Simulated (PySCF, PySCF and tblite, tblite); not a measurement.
# C5H7NO: telling isomers apart by computed NMR, part 3 of 4

PySCF and tblite. Atoms count from 0. The steps go on from the part before.

## 13. Shieldings, isomer B, conformer 2: KT2/pcSseg-1 in tetrahydrofuran

What the job is given:

```
{"job": {"xc": "KT2", "basis": "pcSseg-1", "solvent": "tetrahydrofuran", "kind": "nmr", "pop": false}, "charge": 0, "multiplicity": 1}
C      1.887628    -0.703036    -1.000573
O      0.637736    -0.101071    -1.253208
C      0.142795     0.605094    -0.169579
C     -0.621833    -0.104427     0.906665
C     -1.352600     0.785880    -0.076442
C     -2.187393     0.169617    -1.048319
N     -2.882048    -0.325899    -1.810237
H      2.173674    -1.205823    -1.921309
H      2.642522     0.049505    -0.742953
H      1.822854    -1.433735    -0.186876
H      0.761166     1.454729     0.125543
H     -0.534195     0.232385     1.928093
H     -0.767421    -1.168218     0.791084
H     -1.723563     1.744526     0.267406
```

The program printed:

```text
coarse grid: 11920 points
cycle   1  E = -329.9096992546  dE =  9.511e-01  |g| = 7.131e-01  |ddm| = 3.399e+00
cycle   2  E = -329.6016740723  dE =  3.080e-01  |g| = 1.398e+00  |ddm| = 2.133e+00
cycle   3  E = -329.9940504561  dE = -3.924e-01  |g| = 2.855e-01  |ddm| = 1.593e+00
cycle   4  E = -330.0114755699  dE = -1.743e-02  |g| = 1.061e-01  |ddm| = 2.734e-01
cycle   5  E = -330.0136529126  dE = -2.177e-03  |g| = 3.428e-02  |ddm| = 1.076e-01
cycle   6  E = -330.0138882004  dE = -2.353e-04  |g| = 8.061e-03  |ddm| = 3.175e-02
cycle   7  E = -330.0139021422  dE = -1.394e-05  |g| = 2.261e-03  |ddm| = 8.039e-03
cycle   8  E = -330.0139034500  dE = -1.308e-06  |g| = 4.279e-04  |ddm| = 2.740e-03
final grid: 115848 points
cycle   9  E = -330.0440510955  dE = -2.721e-04  |g| = 1.410e-02  |ddm| = 6.017e-02
cycle  10  E = -330.0440177595  dE =  3.334e-05  |g| = 1.846e-02  |ddm| = 3.104e-02
cycle  11  E = -330.0440943685  dE = -7.661e-05  |g| = 3.362e-03  |ddm| = 1.989e-02
cycle  12  E = -330.0440965505  dE = -2.182e-06  |g| = 8.763e-04  |ddm| = 3.162e-03
cycle  13  E = -330.0440966572  dE = -1.067e-07  |g| = 5.602e-04  |ddm| = 1.118e-03
cycle  14  E = -330.0440967244  dE = -6.722e-08  |g| = 1.431e-04  |ddm| = 4.938e-04
cycle  15  E = -330.0440967285  dE = -4.086e-09  |g| = 3.575e-05  |ddm| = 1.182e-04
cycle  16  E = -330.0440967288  dE = -3.065e-10  |g| = 7.870e-06  |ddm| = 3.833e-05
converged SCF energy = -330.0440967288

GIAO shielding tensors (ppm)
atom      isotropic    diamagn.    paramagn.     s11        s22        s33       span
  0 C      124.636     245.992    -121.357     93.467     96.303    184.137     90.670
  1 O      289.654     396.284    -106.630    245.202    275.148    348.612    103.410
  2 C      122.535     247.870    -125.335     76.748     99.667    191.191    114.443
  3 C      168.646     252.097     -83.451    142.868    162.060    201.011     58.143
  4 C      179.848     259.495     -79.647    151.945    168.083    219.514     67.569
  5 C       70.030     258.303    -188.273    -45.792    -34.025    289.906    335.698
  6 N        8.162     343.613    -335.452   -157.863   -133.452    315.801    473.664
  7 H       27.581      28.375      -0.794     23.673     24.929     34.141     10.468
  8 H       27.907      28.783      -0.875     24.154     25.320     34.249     10.095
  9 H       28.015      30.414      -2.398     24.025     26.138     33.884      9.860
 10 H       27.911      31.226      -3.315     22.633     26.533     34.566     11.933
 11 H       30.460      30.687      -0.227     25.315     25.800     40.266     14.951
 12 H       30.539      31.504      -0.965     26.701     27.966     36.951     10.251
 13 H       29.870      28.986       0.884     22.762     26.940     39.909     17.147
```

Wall time 13 s (1 thread of Arm Neoverse V1, shared host); peak memory 0.71 GiB.

In short: HOMO -6.27 eV, LUMO -0.39 eV; dipole 6.59 D.

## 14. Single-point energy, isomer B, conformer 2: PBE0/def2-SVP in tetrahydrofuran

Changed since step 13:

```diff
@@ -1,2 +1,2 @@
-{"job": {"xc": "KT2", "basis": "pcSseg-1", "solvent": "tetrahydrofuran", "kind": "nmr", "pop": false}, "charge": 0, "multiplicity": 1}
+{"job": {"xc": "PBE0", "basis": "def2-SVP", "solvent": "tetrahydrofuran", "kind": "sp"}, "charge": 0, "multiplicity": 1}
 C      1.887628    -0.703036    -1.000573
```

The program printed:

```text
coarse grid: 11920 points
cycle   1  E = -323.9255595584  dE =  1.046e+00  |g| = 5.815e-01  |ddm| = 4.056e+00
cycle   2  E = -323.8059309110  dE =  1.196e-01  |g| = 9.594e-01  |ddm| = 1.587e+00
cycle   3  E = -323.9912707489  dE = -1.853e-01  |g| = 1.481e-01  |ddm| = 9.938e-01
cycle   4  E = -323.9955604778  dE = -4.290e-03  |g| = 5.991e-02  |ddm| = 1.636e-01
cycle   5  E = -323.9962552559  dE = -6.948e-04  |g| = 1.195e-02  |ddm| = 5.297e-02
cycle   6  E = -323.9962856376  dE = -3.038e-05  |g| = 3.350e-03  |ddm| = 1.453e-02
cycle   7  E = -323.9962880983  dE = -2.461e-06  |g| = 6.753e-04  |ddm| = 3.778e-03
final grid: 115848 points
cycle   8  E = -324.0468930047  dE = -2.620e-05  |g| = 9.682e-03  |ddm| = 3.467e-02
cycle   9  E = -324.0468780714  dE =  1.493e-05  |g| = 1.328e-02  |ddm| = 2.014e-02
cycle  10  E = -324.0469127206  dE = -3.465e-05  |g| = 1.129e-03  |ddm| = 1.210e-02
cycle  11  E = -324.0469129977  dE = -2.771e-07  |g| = 2.284e-04  |ddm| = 1.355e-03
cycle  12  E = -324.0469130033  dE = -5.559e-09  |g| = 1.650e-04  |ddm| = 2.930e-04
cycle  13  E = -324.0469130092  dE = -5.862e-09  |g| = 3.035e-05  |ddm| = 1.576e-04
cycle  14  E = -324.0469130094  dE = -2.158e-10  |g| = 5.551e-06  |ddm| = 4.134e-05
converged SCF energy = -324.0469130094
```

Wall time 6.3 s (1 thread of Arm Neoverse V1, shared host); peak memory 0.61 GiB.

This run: HOMO -7.56 eV, LUMO 0.88 eV; dipole 6.47 D.

## 15. Couplings, isomer B, conformer 1: B3LYP/6-31G*+pcJ-1

What the job is given:

```
{"job": {"xc": "B3LYP", "basis": {"default": "6-31G*", "H": "pcJ-1"}, "nuclei": ["H", "F", "P", "Si", "B"], "kind": "j"}, "charge": 0, "multiplicity": 1}
C      1.824478    -0.859335    -0.339020
O      0.908365    -0.273349     0.561609
C      0.155544     0.742711     0.009271
C     -1.197330     0.985967     0.577528
C     -1.085437     0.425189    -0.823795
C     -1.444504    -0.926416    -1.057436
N     -1.728373    -2.016284    -1.264965
H      1.304564    -1.352254    -1.167281
H      2.514833    -0.108758    -0.741668
H      2.380885    -1.598612     0.232043
H      0.741737     1.595089    -0.338508
H     -1.547497     1.999841     0.692661
H     -1.521606     0.303959     1.348662
H     -1.306337     1.081777    -1.658083
```

The program printed:

```text
coarse grid: 11920 points
cycle   1  E = -324.6121600049  dE =  1.090e+00  |g| = 6.738e-01  |ddm| = 3.572e+00
cycle   2  E = -324.3668249969  dE =  2.453e-01  |g| = 1.272e+00  |ddm| = 1.914e+00
cycle   3  E = -324.6999270901  dE = -3.331e-01  |g| = 2.234e-01  |ddm| = 1.354e+00
cycle   4  E = -324.7101744470  dE = -1.025e-02  |g| = 8.262e-02  |ddm| = 2.383e-01
cycle   5  E = -324.7114822963  dE = -1.308e-03  |g| = 2.287e-02  |ddm| = 8.596e-02
cycle   6  E = -324.7115960849  dE = -1.138e-04  |g| = 4.646e-03  |ddm| = 2.330e-02
cycle   7  E = -324.7116007194  dE = -4.635e-06  |g| = 1.075e-03  |ddm| = 4.498e-03
final grid: 115848 points
cycle   8  E = -324.6562079298  dE = -3.211e-05  |g| = 6.677e-03  |ddm| = 2.416e-02
cycle   9  E = -324.6561988321  dE =  9.098e-06  |g| = 9.309e-03  |ddm| = 1.278e-02
cycle  10  E = -324.6562177452  dE = -1.891e-05  |g| = 2.393e-03  |ddm| = 8.478e-03
cycle  11  E = -324.6562189520  dE = -1.207e-06  |g| = 4.572e-04  |ddm| = 2.202e-03
cycle  12  E = -324.6562189912  dE = -3.926e-08  |g| = 1.663e-04  |ddm| = 4.683e-04
cycle  13  E = -324.6562189965  dE = -5.309e-09  |g| = 3.680e-05  |ddm| = 1.790e-04
cycle  14  E = -324.6562189968  dE = -3.013e-10  |g| = 8.934e-06  |ddm| = 4.759e-05
converged SCF energy = -324.6562189968

Indirect spin-spin couplings (Hz)
  i      j    bonds     total        FC       PSO       DSO        SD
  7 H    8 H    2     -8.948    -8.439     1.831    -2.341         -
  7 H    9 H    2    -12.341   -11.765     1.914    -2.490         -
  7 H   10 H    4      0.477     0.727     0.546    -0.796         -
  7 H   11 H    5     -0.367     0.053     0.977    -1.398         -
  7 H   12 H    5     -0.265     0.006     0.567    -0.839         -
  8 H    9 H    2    -12.146   -11.516     1.985    -2.615         -
  8 H   10 H    4      0.690     0.237    -0.956     1.409         -
  8 H   11 H    5     -0.378    -0.048     0.767    -1.098         -
  8 H   12 H    5     -0.332     0.111     0.988    -1.431         -
  9 H   10 H    4     -0.972    -0.378     1.223    -1.817         -
  9 H   12 H    5     -0.312    -0.034     0.609    -0.886         -
  9 H   13 H    5     -0.347     0.118     1.018    -1.482         -
 10 H   11 H    3      7.230     7.208     0.278    -0.256         -
 10 H   12 H    3      3.729     4.607     1.861    -2.739         -
 10 H   13 H    3      6.332     6.123     0.066     0.144         -
 11 H   12 H    2     -8.225    -7.575     2.299    -2.949         -
 11 H   13 H    3     10.793    10.706     0.345    -0.257         -
 12 H   13 H    3      6.906     7.654     1.948    -2.697         -
```

It took 16 s on 1 thread of Arm Neoverse V1, shared host; peak memory 0.79 GiB.

Key values: HOMO -7.20 eV, LUMO 0.51 eV; dipole 4.06 D.

## 16. Couplings, isomer B, conformer 2: B3LYP/6-31G*+pcJ-1

What the job is given:

```
{"job": {"xc": "B3LYP", "basis": {"default": "6-31G*", "H": "pcJ-1"}, "nuclei": ["H", "F", "P", "Si", "B"], "kind": "j"}, "charge": 0, "multiplicity": 1}
C      1.887628    -0.703036    -1.000573
O      0.637736    -0.101071    -1.253208
C      0.142795     0.605094    -0.169579
C     -0.621833    -0.104427     0.906665
C     -1.352600     0.785880    -0.076442
C     -2.187393     0.169617    -1.048319
N     -2.882048    -0.325899    -1.810237
H      2.173674    -1.205823    -1.921309
H      2.642522     0.049505    -0.742953
H      1.822854    -1.433735    -0.186876
H      0.761166     1.454729     0.125543
H     -0.534195     0.232385     1.928093
H     -0.767421    -1.168218     0.791084
H     -1.723563     1.744526     0.267406
```

The program printed:

```text
coarse grid: 11920 points
cycle   1  E = -324.6085226527  dE =  1.091e+00  |g| = 6.751e-01  |ddm| = 3.591e+00
cycle   2  E = -324.3708398768  dE =  2.377e-01  |g| = 1.257e+00  |ddm| = 1.898e+00
cycle   3  E = -324.6973916305  dE = -3.266e-01  |g| = 2.269e-01  |ddm| = 1.330e+00
cycle   4  E = -324.7079105786  dE = -1.052e-02  |g| = 8.349e-02  |ddm| = 2.405e-01
cycle   5  E = -324.7092426238  dE = -1.332e-03  |g| = 2.266e-02  |ddm| = 8.418e-02
cycle   6  E = -324.7093530547  dE = -1.104e-04  |g| = 4.861e-03  |ddm| = 2.190e-02
cycle   7  E = -324.7093582775  dE = -5.223e-06  |g| = 1.129e-03  |ddm| = 5.128e-03
final grid: 115848 points
cycle   8  E = -324.6538877222  dE = -3.408e-05  |g| = 6.145e-03  |ddm| = 2.202e-02
cycle   9  E = -324.6538816851  dE =  6.037e-06  |g| = 8.097e-03  |ddm| = 1.153e-02
cycle  10  E = -324.6538965455  dE = -1.486e-05  |g| = 1.864e-03  |ddm| = 7.157e-03
cycle  11  E = -324.6538972561  dE = -7.106e-07  |g| = 4.786e-04  |ddm| = 1.854e-03
cycle  12  E = -324.6538972993  dE = -4.319e-08  |g| = 1.781e-04  |ddm| = 4.822e-04
cycle  13  E = -324.6538973056  dE = -6.305e-09  |g| = 3.846e-05  |ddm| = 1.845e-04
cycle  14  E = -324.6538973059  dE = -3.189e-10  |g| = 8.949e-06  |ddm| = 4.803e-05
converged SCF energy = -324.6538973059

Indirect spin-spin couplings (Hz)
  i      j    bonds     total        FC       PSO       DSO        SD
  7 H    8 H    2    -12.180   -11.538     2.005    -2.646         -
  7 H    9 H    2    -11.895   -11.267     1.986    -2.614         -
  7 H   10 H    4     -1.007    -0.402     1.244    -1.849         -
  7 H   11 H    5     -0.333     0.121     0.993    -1.447         -
  7 H   13 H    5     -0.226     0.209     1.019    -1.454         -
  8 H    9 H    2     -9.024    -8.483     1.882    -2.424         -
  8 H   10 H    4      0.760     0.325    -0.917     1.352         -
  8 H   11 H    5     -0.182     0.018     0.426    -0.626         -
  8 H   12 H    5     -0.386    -0.076     0.676    -0.986         -
  8 H   13 H    5     -0.341    -0.045     0.730    -1.026         -
  9 H   10 H    4      0.567     0.820     0.563    -0.816         -
  9 H   11 H    5      0.162     0.224     0.081    -0.143         -
  9 H   12 H    5      0.366    -0.099    -1.064     1.529         -
  9 H   13 H    5     -0.306     0.074     0.959    -1.339         -
 10 H   11 H    3      6.218     6.166     0.239    -0.186         -
 10 H   12 H    3      3.577     4.427     1.830    -2.680         -
 10 H   13 H    3      7.527     7.362     0.130     0.035         -
 11 H   12 H    2     -7.822    -7.198     2.270    -2.893         -
 11 H   13 H    3     10.787    10.706     0.355    -0.275         -
 12 H   13 H    3      6.478     7.220     1.927    -2.669         -
```

Wall time 16 s (1 thread of Arm Neoverse V1, shared host); peak memory 0.79 GiB.

This run: HOMO -7.34 eV, LUMO 0.56 eV; dipole 5.14 D.

## 17. Boltzmann average, isomer B: properties at KT2/pcSseg-1 in tetrahydrofuran

What the job is given:

```
{"job": {"study": "conf", "smiles": "CO[C@@H]1C[C@@H]1C#N", "search": {"seed": 3335, "n_embed": 60, "ff_keep": 14, "window": 2.5, "nmax": 6, "temps": [250, 298.15, 350], "t_ref": 298.15, "order": 0.001}, "level": {"nmr": {"xc": "KT2", "basis": "pcSseg-1", "solvent": "tetrahydrofuran"}, "sp": {"xc": "PBE0", "basis": "def2-SVP", "solvent": "tetrahydrofuran"}, "j": {"xc": "B3LYP", "basis": {"default": "6-31G*", "H": "pcJ-1"}, "nuclei": ["H", "F", "P", "Si", "B"]}}, "kind": "conf"}, "charge": 0, "multiplicity": 1}
C      1.824478    -0.859335    -0.339020
O      0.908365    -0.273349     0.561609
C      0.155544     0.742711     0.009271
C     -1.197330     0.985967     0.577528
C     -1.085437     0.425189    -0.823795
C     -1.444504    -0.926416    -1.057436
N     -1.728373    -2.016284    -1.264965
H      1.304564    -1.352254    -1.167281
H      2.514833    -0.108758    -0.741668
H      2.380885    -1.598612     0.232043
H      0.741737     1.595089    -0.338508
H     -1.547497     1.999841     0.692661
H     -1.521606     0.303959     1.348662
H     -1.306337     1.081777    -1.658083
```

The program printed:

```text
conformer  sym    E(xTB)   E(DFT)   G(298.15 K)  weight  dipole/D
    1     C1      0.000    0.000    0.000   0.8197    5.111
    2     C1      1.384    1.034    0.897   0.1803    6.471

mean shielding (ppm) by class
class atoms           250 K   298.15 K      350 K
  0 C  0            124.583    124.585    124.587
  1 O  1            288.636    288.685    288.728
  2 C  2            121.703    121.743    121.778
  3 C  3            167.978    168.009    168.038
  4 C  4            181.057      181.0    180.948
  5 C  5             68.974     69.025      69.07
  6 N  6              8.147      8.148      8.148
  7 H  7,8,9         27.735     27.739     27.744
  8 H  10            27.884     27.885     27.886
  9 H  11            30.267     30.276     30.285
 10 H  12            30.359     30.367     30.375
 11 H  13            30.076     30.066     30.058
```

The search (ETKDG and KDG, MMFF94s, GFN2-xTB) embedded 60 structures, kept 2 distinct ones after the force field and 2 after xTB; 2 were carried on (window 2.5 kcal/mol at the search's own energies). Energies: PBE0/def2-SVP in tetrahydrofuran with D3(BJ).

The conformers at 298 K:

```
no.  group  mirror pair  ΔE xTB  ΔE DFT    ΔG  weight (%)  μ (D)  C0–O1–C2–C3 (°)     A, B, C (GHz)
  1     C1           no    0.00    0.00  0.00        82.0   5.11              152  3.68, 2.50, 1.69
  2     C1           no    1.38    1.03  0.90        18.0   6.47              -84  4.97, 1.90, 1.54
```

Energies in kcal/mol. ΔG holds xTB vibrations and rotation, symmetry numbers and mirror pairs.

Weights (%) by temperature:

```
no.  250 K  298 K  350 K
  1   86.1   82.0   78.3
  2   13.9   18.0   21.7
```

How the weights hang on the way they are made:

| scheme | 1 | 2 | mean μ (D) |
| --- | --- | --- | --- |
| DFT free energy | 82 | 18 | 5.36 |
| DFT energy, symmetry counted | 85 | 15 | 5.31 |
| DFT energy alone | 85 | 15 | 5.31 |
| xTB energy, symmetry counted | 91 | 9 | 5.23 |
| xTB free energy | 89 | 11 | 5.26 |
| lowest conformer only | 100 | 0 | 5.11 |
| equal weights | 50 | 50 | 5.79 |
| conformers found from three starts alone | 100 | 0 | 5.11 |

Shifts against references run at the same level (¹³C TMS 186.3, ¹H TMS 31.60 ppm of shielding), by class of atoms, at 298 K:

```csv
atoms,environment,no. 1,no. 2,average
C5,nitrile carbon,117.5,116.3,117.3
C2,three-membered-ring carbon,64.7,63.8,64.6
C0,methyl carbon bonded to O,61.7,61.7,61.7
C3,three-membered-ring carbon,18.4,17.7,18.3
C4,three-membered-ring carbon,5.1,6.5,5.3
"H7, H8, H9",hydrogen on a methyl carbon bonded to O,3.88,3.77,3.86
H10,hydrogen on a three-membered-ring carbon,3.72,3.69,3.72
H13,hydrogen on a three-membered-ring carbon,1.49,1.73,1.54
H11,hydrogen on a three-membered-ring carbon,1.36,1.14,1.32
H12,hydrogen on a three-membered-ring carbon,1.27,1.06,1.23
O1,ether oxygen,288.5 (σ),289.7 (σ),288.7 (σ)
N6,nitrile nitrogen,8.1 (σ),8.2 (σ),8.1 (σ)
```

Couplings (Hz, B3LYP/6-31G*+pcJ-1; one pair named for each class), from conformers that hold 100 % of the weight:

```csv
pair,bonds,no. 1,no. 2,average
H7–H8,2,-11.2,-11.0,-11.1
H11–H12,2,-8.2,-7.8,-8.2
H11–H13,3,10.8,10.8,10.8
H10–H11,3,7.2,6.2,7.0
H12–H13,3,6.9,6.5,6.8
H10–H13,3,6.3,7.5,6.5
H10–H12,3,3.7,3.6,3.7
```

Effective distances for nuclear Overhauser effects, ⟨r⁻⁶⟩^(−1/6) over all pairs of two classes (Å): H11···H12 1.82; H10···H13 2.49; H10···H11 2.54; H11···H13 2.54; H7···H10 2.84; H10···H12 3.10; H12···H13 3.11; H7···H12 3.91.

## 18. Shieldings, isomer B, conformer 1: PBE0/ANO-RCC-VDZP

What the job is given:

```
{"job": {"xc": "PBE0", "basis": "ANO-RCC-VDZP", "kind": "nmr", "pop": false}, "charge": 0, "multiplicity": 1}
C      1.795719    -0.884432    -0.342559
O      0.934347    -0.205890     0.556171
C      0.160224     0.801154     0.007580
C     -1.198397     0.981155     0.583560
C     -1.061729     0.437932    -0.822456
C     -1.378474    -0.936376    -1.068710
N     -1.636772    -2.036433    -1.278891
H      1.224616    -1.389908    -1.130948
H      2.511631    -0.192243    -0.805134
H      2.336842    -1.626164     0.246231
H      0.716159     1.682342    -0.322232
H     -1.591865     1.982681     0.699916
H     -1.500529     0.277488     1.348564
H     -1.312450     1.108222    -1.640074
```

The program printed:

```text
coarse grid: 11920 points
cycle   1  E = -324.2937934374  dE =  1.089e+00  |g| = 6.160e-01  |ddm| = 5.274e+00
cycle   2  E = -324.0950498374  dE =  1.987e-01  |g| = 1.156e+00  |ddm| = 1.672e+00
cycle   3  E = -324.3713740836  dE = -2.763e-01  |g| = 1.768e-01  |ddm| = 1.106e+00
cycle   4  E = -324.3772567806  dE = -5.883e-03  |g| = 7.666e-02  |ddm| = 2.094e-01
cycle   5  E = -324.3784064614  dE = -1.150e-03  |g| = 1.791e-02  |ddm| = 7.190e-02
cycle   6  E = -324.3784760040  dE = -6.954e-05  |g| = 4.115e-03  |ddm| = 1.807e-02
cycle   7  E = -324.3784796396  dE = -3.636e-06  |g| = 9.003e-04  |ddm| = 4.059e-03
final grid: 115848 points
cycle   8  E = -324.3719059942  dE = -3.079e-05  |g| = 1.036e-02  |ddm| = 3.858e-02
cycle   9  E = -324.3718841413  dE =  2.185e-05  |g| = 1.503e-02  |ddm| = 1.937e-02
cycle  10  E = -324.3719281508  dE = -4.401e-05  |g| = 1.446e-03  |ddm| = 1.219e-02
cycle  11  E = -324.3719286238  dE = -4.730e-07  |g| = 2.686e-04  |ddm| = 1.612e-03
cycle  12  E = -324.3719286293  dE = -5.521e-09  |g| = 2.187e-04  |ddm| = 3.729e-04
cycle  13  E = -324.3719286394  dE = -1.006e-08  |g| = 4.704e-05  |ddm| = 2.081e-04
cycle  14  E = -324.3719286399  dE = -5.055e-10  |g| = 9.655e-06  |ddm| = 5.119e-05
converged SCF energy = -324.3719286399

GIAO shielding tensors (ppm)
atom      isotropic    diamagn.    paramagn.     s11        s22        s33       span
  0 C      132.183     239.931    -107.748    102.442    107.015    187.092     84.650
  1 O      306.323     390.300     -83.977    275.042    293.658    350.268     75.226
  2 C      131.182     242.946    -111.764     87.342    110.881    195.323    107.981
  3 C      173.930     247.032     -73.102    148.171    171.776    201.844     53.673
  4 C      186.776     249.886     -63.110    155.300    176.421    228.606     73.307
  5 C       72.301     258.902    -186.602    -41.028    -31.095    289.024    330.052
  6 N      -10.304     336.849    -347.153   -187.797   -157.367    314.253    502.051
  7 H       27.627      31.352      -3.726     22.421     27.978     32.481     10.059
  8 H       28.352      29.637      -1.285     24.765     25.843     34.448      9.683
  9 H       27.977      29.861      -1.883     24.255     25.391     34.286     10.032
 10 H       28.228      31.560      -3.331     22.617     26.911     35.157     12.540
 11 H       30.667      30.438       0.229     25.439     26.079     40.483     15.043
 12 H       30.410      32.085      -1.675     25.876     28.114     37.239     11.363
 13 H       30.492      30.551      -0.058     23.590     27.241     40.645     17.056
```

Run time: 24 s. Hardware: 1 thread of Arm Neoverse V1, shared host; peak memory 0.76 GiB.

In short: HOMO -7.68 eV, LUMO 0.07 eV; dipole 4.07 D.

(Continued in part 4 of 4.)
